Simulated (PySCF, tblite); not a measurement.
# C5H8BBrO3: geometry, infrared bands and NMR shifts

Aim: predict the infrared bands and NMR shifts of C5H8BBrO3 (`C=C[C@@H]1OB(O)O[C@@H]1CBr`).

The runs use tblite 0.8.0 and PySCF 2.14.0, with density-fitted response routines of our own; the level of theory stands in each step. All values are computed, except where a source is named. Atoms are numbered from 0 throughout.

### 1 Starting geometry

18 atoms, charge 0, multiplicity 1; geometry from: force field or distance geometry start.

Bonds of the start (Å): C0–C1 1.34, C1–C2 1.50, C2–O3 1.40, O3–B4 1.48, B4–O5 1.47, B4–O6 1.49, O6–C7 1.40, C7–C8 1.48, C8–Br9 1.96, C7–C2 1.51, C0–H10 1.08, C0–H11 1.10, C1–H12 1.09, C2–H13 1.09, O5–H14 0.98, C7–H15 1.14, C8–H16 1.11, C8–H17 1.10.

### 2 Optimising the geometry with GFN2-xTB

The job: settings as JSON, then the geometry in Å.

```
{"job": {"kind": "relax", "xc": "GFN2-xTB", "basis": "xTB"}, "charge": 0, "multiplicity": 1}
C      2.579400     0.383400    -0.699200
C      1.355700    -0.126500    -0.514500
C      0.382800     0.491400     0.449100
O      0.447600    -0.343100     1.567900
B     -0.108200    -1.577900     0.964100
O     -0.474600    -2.786700     1.717200
O     -0.882900    -1.187900    -0.248900
C     -1.037300     0.169400     0.041800
C     -1.618800     0.986100    -1.041500
Br    -1.612100     2.837500    -0.401300
H      3.300900    -0.041800    -1.376700
H      2.820300     1.292200    -0.131500
H      1.024000    -1.037100    -1.020700
H      0.572900     1.539100     0.659900
H     -1.235400    -2.518900     2.281100
H     -1.710600     0.243200     0.954200
H     -2.700000     0.775500    -1.194900
H     -1.112600     0.908400    -2.017800
```

Command:

```sh
OMP_NUM_THREADS=1 python probes_run.py task.json out
```

The driver reads the jobs from task.json and runs them one after another.

Output:

```text
step      E/eV     max force
  0    -879.31861    3.458
  1    -879.84654    2.089
  2    -880.11025    2.325
  3    -880.25414    1.035
  4    -880.33930    0.831
  5    -880.49462    1.195
  6    -880.58277    1.117
  7    -880.71918    0.925
  8    -880.82650    0.812
  9    -880.91908    0.665
 10    -880.97291    0.435
 11    -881.00911    0.460
 12    -881.04595    0.547
 13    -881.08938    0.702
 14    -881.13355    0.594
 15    -881.17934    0.501
 16    -881.23402    0.682
 17    -881.30237    0.867
 18    -881.34867    1.033
 19    -881.38764    1.323
 20    -881.43609    0.376
 21    -881.45895    0.295
 22    -881.48776    0.389
 23    -881.50814    0.336
 24    -881.52598    0.236
 25    -881.53463    0.218
 26    -881.54240    0.246
 27    -881.55033    0.268
 28    -881.55740    0.192
 29    -881.56316    0.180
 30    -881.56973    0.218
 31    -881.57836    0.237
 32    -881.58801    0.235
 33    -881.59414    0.160
 34    -881.59822    0.146
 35    -881.60250    0.160
 36    -881.60696    0.165
 37    -881.61041    0.137
 38    -881.61317    0.133
 39    -881.61626    0.128
 40    -881.61965    0.161
 41    -881.62233    0.130
 42    -881.62391    0.092
 43    -881.62497    0.077
 44    -881.62616    0.090
 45    -881.62765    0.128
 46    -881.62942    0.129
 47    -881.63160    0.117
 48    -881.63466    0.138
 49    -881.63922    0.174
 50    -881.64538    0.208
 51    -881.65246    0.216
 52    -881.66064    0.231
 53    -881.67004    0.270
 54    -881.67881    0.281
 55    -881.67464    0.471
 56    -881.68961    0.165
 57    -881.69334    0.168
 58    -881.69961    0.147
 59    -881.70436    0.156
 60    -881.70777    0.128
 61    -881.70993    0.091
 62    -881.71112    0.087
 63    -881.71259    0.095
 64    -881.71416    0.099
 65    -881.71533    0.091
 66    -881.71608    0.064
 67    -881.71676    0.061
 68    -881.71763    0.102
 69    -881.71877    0.085
 70    -881.72009    0.087
 71    -881.72111    0.060
 72    -881.72175    0.062
 73    -881.72252    0.061
 74    -881.72328    0.076
 75    -881.72407    0.075
 76    -881.72475    0.070
 77    -881.72530    0.063
 78    -881.72580    0.056
 79    -881.72641    0.069
 80    -881.72718    0.081
 81    -881.72795    0.066
 82    -881.72850    0.050
 83    -881.72889    0.047
 84    -881.72932    0.057
 85    -881.72990    0.074
 86    -881.73052    0.064
 87    -881.73097    0.038
 88    -881.73125    0.037
 89    -881.73149    0.040
 90    -881.73174    0.053
 91    -881.73200    0.049
 92    -881.73224    0.039
 93    -881.73248    0.047
 94    -881.73278    0.062
 95    -881.73315    0.068
 96    -881.73352    0.055
 97    -881.73388    0.043
 98    -881.73428    0.073
 99    -881.73478    0.082
100    -881.73528    0.094
101    -881.73569    0.071
102    -881.73594    0.042
103    -881.73613    0.041
104    -881.73628    0.041
105    -881.73642    0.049
106    -881.73651    0.026
107    -881.73657    0.019
108    -881.73662    0.024
109    -881.73666    0.029
110    -881.73671    0.024
111    -881.73675    0.014
112    -881.73678    0.011
113    -881.73679    0.010
114    -881.73680    0.009
```

Hardware: 1 thread of Intel Xeon at 2.50GHz, shared host.

Relaxation path: (not every step is listed)

| step | energy from step 0 (eV) | largest force (eV/Å) |
| --- | --- | --- |
| 0 | 0.0000 | 3.4578 |
| 1 | -0.5279 | 2.0892 |
| 2 | -0.7916 | 2.3250 |
| 3 | -0.9355 | 1.0345 |
| 4 | -1.0207 | 0.8313 |
| 5 | -1.1760 | 1.1948 |
| 6 | -1.2642 | 1.1173 |
| 7 | -1.4006 | 0.9254 |
| 8 | -1.5079 | 0.8119 |
| 18 | -2.0301 | 1.0332 |
| 28 | -2.2388 | 0.1918 |
| 38 | -2.2946 | 0.1327 |
| 48 | -2.3161 | 0.1378 |
| 58 | -2.3810 | 0.1473 |
| 68 | -2.3990 | 0.1025 |
| 78 | -2.4072 | 0.0560 |
| 88 | -2.4126 | 0.0373 |
| 98 | -2.4157 | 0.0733 |
| 108 | -2.4180 | 0.0242 |
| 109 | -2.4180 | 0.0292 |
| 110 | -2.4181 | 0.0241 |
| 111 | -2.4181 | 0.0144 |
| 112 | -2.4182 | 0.0112 |
| 113 | -2.4182 | 0.0102 |
| 114 | -2.4182 | 0.0085 |

Distances of close pairs at the start and the end, largest changes first:

| bond | before (Å) | after (Å) | change (Å) |
| --- | --- | --- | --- |
| B4–O5 | 1.471 | 1.337 | -0.133 |
| O3–B4 | 1.483 | 1.363 | -0.120 |
| B4–O6 | 1.491 | 1.390 | -0.101 |
| C2–C7 | 1.512 | 1.567 | +0.055 |
| C7–C8 | 1.476 | 1.521 | +0.045 |
| C7–H15 | 1.136 | 1.100 | -0.036 |
| C8–Br9 | 1.959 | 1.927 | -0.032 |
| O5–H14 | 0.984 | 0.956 | -0.028 |

The final coordinates are the input of the step that follows.

### 3 Harmonic vibrations with GFN2-xTB

The job: settings as JSON, then the geometry in Å.

```
{"job": {"kind": "ir", "xc": "GFN2-xTB", "basis": "xTB"}, "charge": 0, "multiplicity": 1}
C      2.220501     1.022135    -0.996338
C      1.437103     0.052738    -0.563108
C      0.584706     0.147460     0.670958
O      0.625942    -1.087929     1.365562
B     -0.607071    -1.667922     1.332501
O     -0.869317    -2.880995     1.830370
O     -1.553912    -0.852690     0.723259
C     -0.939597     0.371038     0.382495
C     -1.292734     0.721377    -1.054902
Br    -0.792313     2.540449    -1.447150
H      2.815011     0.913123    -1.886468
H      2.285690     1.970031    -0.489003
H      1.385441    -0.903117    -1.067150
H      0.967151     0.932178     1.333275
H     -1.784732    -3.150507     1.766955
H     -1.338767     1.149020     1.049952
H     -2.371116     0.650273    -1.193337
H     -0.780745     0.079654    -1.769529
```

Output:

```text
mode    cm-1     km/mol
  1      38.2      4.75
  2      73.5      3.43
  3      96.2      0.19
  4     103.0      0.21
  5     169.7      3.44
  6     244.5      0.91
  7     269.2      2.92
  8     316.4      3.43
  9     365.6     27.91
 10     412.3      2.75
 11     452.3      7.50
 12     485.2     90.52
 13     572.5    160.57
 14     587.0     22.04
 15     664.1      3.85
 16     674.1     15.82
 17     729.9      1.04
 18     835.0      2.72
 19     871.7      2.80
 20     900.5     41.14
 21     904.7     98.08
 22     912.3     43.39
 23     968.5      9.39
 24    1026.7     16.44
 25    1071.2    211.73
 26    1076.7      9.45
 27    1090.7     10.84
 28    1119.3     68.39
 29    1141.1    292.22
 30    1157.9     77.31
 31    1226.2      4.19
 32    1235.7     43.37
 33    1246.7     15.10
 34    1278.6     70.55
 35    1295.8      6.72
 36    1327.2      1.86
 37    1381.1    660.44
 38    1407.6      0.56
 39    1425.8      3.98
 40    1709.5      1.60
 41    2871.4     35.61
 42    2917.0     32.87
 43    3002.0      2.98
 44    3010.8      6.29
 45    3066.2     17.08
 46    3110.1     10.35
 47    3139.3     22.38
 48    3643.7     46.16
```

Hardware: 1 thread of Intel Xeon at 2.50GHz, shared host.

Which atoms move in the most intense modes:

| cm⁻¹ | km/mol | atoms |
| --- | --- | --- |
| 485 | 90.5 | H14 84 % |
| 572 | 160.6 | B4 64 %, O5 11 % |
| 905 | 98.1 | H14 38 %, H10 16 % |
| 1071 | 211.7 | C2 33 %, O3 24 %, O6 10 % |
| 1141 | 292.2 | B4 39 %, O3 11 %, C2 11 % |
| 1158 | 77.3 | C2 21 %, H17 16 %, C1 13 % |
| 1279 | 70.5 | H15 60 %, C7 15 % |
| 1381 | 660.4 | B4 73 %, O5 15 % |

### 4 Shielding tensors: PBE0/pcSseg-1

The job, as its differences from that of step 3:

```diff
@@ -1,2 +1,2 @@
-{"job": {"kind": "ir", "xc": "GFN2-xTB", "basis": "xTB"}, "charge": 0, "multiplicity": 1}
+{"job": {"kind": "nmr", "xc": "PBE0", "basis": "pcSseg-1"}, "charge": 0, "multiplicity": 1}
 C      2.220501     1.022135    -0.996338
```

Level: GIAO PBE0/pcSseg-1 NMR shielding, non-relativistic, gas phase.

Output:

```text
coarse grid: 73728 points
cycle   1  E = -3018.8436550296  dE =  4.630e-01  |g| = 1.186e+00  |ddm| = 3.959e+00
cycle   2  E = -3018.6985601395  dE =  1.451e-01  |g| = 1.388e+00  |ddm| = 1.551e+00
cycle   3  E = -3019.0153201759  dE = -3.168e-01  |g| = 2.064e-01  |ddm| = 1.095e+00
cycle   4  E = -3019.0218968611  dE = -6.577e-03  |g| = 6.347e-02  |ddm| = 1.727e-01
cycle   5  E = -3019.0226202167  dE = -7.234e-04  |g| = 2.130e-02  |ddm| = 6.984e-02
cycle   6  E = -3019.0227240002  dE = -1.038e-04  |g| = 5.199e-03  |ddm| = 2.135e-02
cycle   7  E = -3019.0227305246  dE = -6.524e-06  |g| = 1.284e-03  |ddm| = 4.996e-03
final grid: 156928 points
cycle   8  E = -3019.0228005856  dE =  4.241e-07  |g| = 1.974e-03  |ddm| = 3.297e-03
cycle   9  E = -3019.0227990993  dE =  1.486e-06  |g| = 3.233e-03  |ddm| = 3.745e-03
cycle  10  E = -3019.0228014587  dE = -2.359e-06  |g| = 2.051e-04  |ddm| = 2.354e-03
cycle  11  E = -3019.0228014690  dE = -1.025e-08  |g| = 4.147e-05  |ddm| = 2.271e-04
cycle  12  E = -3019.0228014693  dE = -3.211e-10  |g| = 8.549e-06  |ddm| = 3.260e-05
converged SCF energy = -3019.0228014693

GIAO shielding tensors (ppm)
atom      isotropic    diamagn.    paramagn.     s11        s22        s33       span
  0 C       56.964     253.475    -196.511    -60.517     63.964    167.446    227.964
  1 C       44.997     256.227    -211.230    -68.180     56.390    146.780    214.960
  2 C      101.980     247.508    -145.528     75.618     91.958    138.363     62.745
  3 O      218.880     393.370    -174.490    129.485    238.322    288.832    159.347
  4 B       78.492     200.153    -121.661     67.287     71.792     96.396     29.109
  5 O      265.242     383.458    -118.215    190.528    296.974    308.225    117.696
  6 O      212.180     396.505    -184.324    133.030    215.673    287.838    154.809
  7 C      104.404     247.151    -142.747     74.640     89.855    148.718     74.078
  8 C      146.399     246.279     -99.879    123.214    142.613    173.371     50.157
  9 Br    2391.773    3123.045    -731.272   2028.553   2165.059   2981.709    953.156
 10 H       25.934      28.827      -2.893     22.448     25.786     29.568      7.120
 11 H       25.982      31.022      -5.039     20.835     26.090     31.021     10.186
 12 H       25.702      32.164      -6.462     22.580     26.125     28.402      5.822
 13 H       26.657      31.867      -5.209     23.381     27.187     29.404      6.023
 14 H       28.230      30.450      -2.220     20.866     24.514     39.312     18.447
 15 H       27.074      31.407      -4.333     22.671     28.605     29.945      7.274
 16 H       28.191      28.782      -0.591     20.771     28.142     35.660     14.888
 17 H       28.609      29.952      -1.343     24.646     27.133     34.048      9.402
```

It took 2.6 min on 1 thread of Intel Xeon at 2.50GHz, shared host; peak memory 0.98 GiB.

The references, computed at this level on geometries of the same kind, shield at (ppm): 1H TMS 31.72, 13C TMS 186.9, 17O H2O 336.1, 11B BF3·OEt2 100.1, 79Br HBr 2622. Their shielding less the atom's gives the shift. The references are single molecules in the gas phase, so shifts against H2O, NH3, PH3, H3PO4 or CFCl3 are not on the usual liquid scales and can be off by tens of ppm.

| atoms | environment | σ (ppm) | δ (ppm) | δ scaled to CDCl3 |
| --- | --- | --- | --- | --- |
| C1 | alkene CH | 45.0 | 141.9 | 136.6 |
| C0 | terminal =CH2 carbon | 57.0 | 130.0 | 124.9 |
| C2 | allylic sp3 CH bonded to O | 102.0 | 84.9 | 81.0 |
| C7 | sp3 CH bonded to O | 104.4 | 82.5 | 78.6 |
| C8 | sp3 CH2 bonded to Br | 146.4 | 40.5 | 22.8 |
| H12 | hydrogen on an alkene CH | 25.70 | 6.01 | 5.78 |
| H10 | hydrogen on a terminal =CH2 carbon | 25.93 | 5.78 | 5.56 |
| H11 | hydrogen on a terminal =CH2 carbon | 25.98 | 5.73 | 5.51 |
| H13 | hydrogen on an allylic sp3 CH bonded to O | 26.66 | 5.06 | 4.88 |
| H15 | hydrogen on an sp3 CH bonded to O | 27.07 | 4.64 | 4.48 |
| H16 | hydrogen on an sp3 CH2 bonded to Br | 28.19 | 3.53 | 3.43 |
| H14 | hydrogen on an oxygen bonded to B | 28.23 | 3.49 | – |
| H17 | hydrogen on an sp3 CH2 bonded to Br | 28.61 | 3.11 | 3.04 |
| O6 | oxygen bonded to C, B, in a 5-membered ring | 212.2 | 123.9 | – |
| O3 | oxygen bonded to C, B, in a 5-membered ring | 218.9 | 117.2 | – |
| O5 | oxygen bonded to B, H | 265.2 | 70.8 | – |
| B4 | boron bonded to 3 O, in a 5-membered ring | 78.5 | 21.6 | – |
| Br9 | bromine bonded to C | 2392 | 230 | – |

The scaled column applies a straight-line fit of computed shieldings to shifts measured in CDCl3, with any fitted terms for Cl, Br or S neighbours (root-mean-square error 0.16 ppm for H, 1.9 ppm for C).

The run also stored atomic charges by several schemes (e):

| atoms | Mulliken | IAO | Hirshfeld | ESP fit |
| --- | --- | --- | --- | --- |
| C0 | -0.08 | -0.30 | -0.09 | -0.39 |
| C1 | -0.24 | -0.16 | -0.05 | -0.14 |
| C2 | 0.11 | 0.07 | 0.04 | 0.11 |
| O3 | -0.48 | -0.42 | -0.19 | -0.45 |
| B4 | 0.63 | 0.61 | 0.28 | 0.79 |
| O5 | -0.39 | -0.54 | -0.25 | -0.68 |
| O6 | -0.52 | -0.46 | -0.20 | -0.57 |
| C7 | 0.09 | 0.07 | 0.04 | 0.47 |
| C8 | -0.15 | -0.30 | -0.06 | -0.71 |
| Br9 | -0.16 | -0.05 | -0.02 | -0.06 |

Mayer bond orders: C0–C1 1.96, C1–C2 1.00, C2–O3 0.84, O3–B4 1.13, B4–O5 1.25, B4–O6 1.06, O6–C7 0.87, C7–C8 1.01, C8–Br9 1.01, C7–C2 0.98.

Ring of atoms C2, O3, B4, O6, C7: NICS(0) -5.8, NICS(1) -2.1, NICS(1)zz -2.4 ppm (means of both faces).

### 5 Summary of results

| quantity | value |
| --- | --- |
| strongest single infrared mode (GFN2-xTB) | 1381 cm⁻¹, 660 km/mol |
| zero-point energy (GFN2-xTB) | 82.4 kcal/mol |
| 13C shifts against TMS (PBE0/pcSseg-1) | 141.9, 130.0, 84.9, 82.5, 40.5 ppm |
| 1H shifts against TMS (PBE0/pcSseg-1) | 6.01, 5.78, 5.73, 5.06, 4.64, 3.53, 3.49, 3.11 ppm |
| 17O shifts against H2O (PBE0/pcSseg-1) | 123.9, 117.2, 70.8 ppm |
| 11B shifts against BF3·OEt2 (PBE0/pcSseg-1) | 21.6 ppm |
| 79Br shifts against HBr (PBE0/pcSseg-1) | 230 ppm |

**Reading.** Over 114 steps the energy fell by 2.418 eV; of the close pairs, B4–O5 changed most, 1.471 to 1.337 Å. All 48 modes are real, so the xTB geometry is a minimum. The strongest single mode, at 1381 cm⁻¹, moves mainly B4. Unscaled tight-binding wavenumbers are off by several per cent, some by more. Its intensities can rank the bands wrongly. C8 stands next to heavy halogen, whose spin-orbit shielding this run leaves out, so the computed shift lies too far downfield, most of all for carbon beside Br or I. The most deshielded carbon is C1 (alkene CH), at 141.9 ppm: an sp2 carbon of a C=C bond. H12 (hydrogen on an alkene CH) lies farthest downfield among hydrogen, at 6.01 ppm; a vinylic proton, deshielded by the sp2 carbon and the C=C anisotropy. At PBE0/pcSseg-1: The widest tensor belongs to Br9: span 953 ppm, with a paramagnetic part of -731 ppm. Spin-orbit coupling is left out, which matters for shieldings and couplings at and beside the heavy atoms.
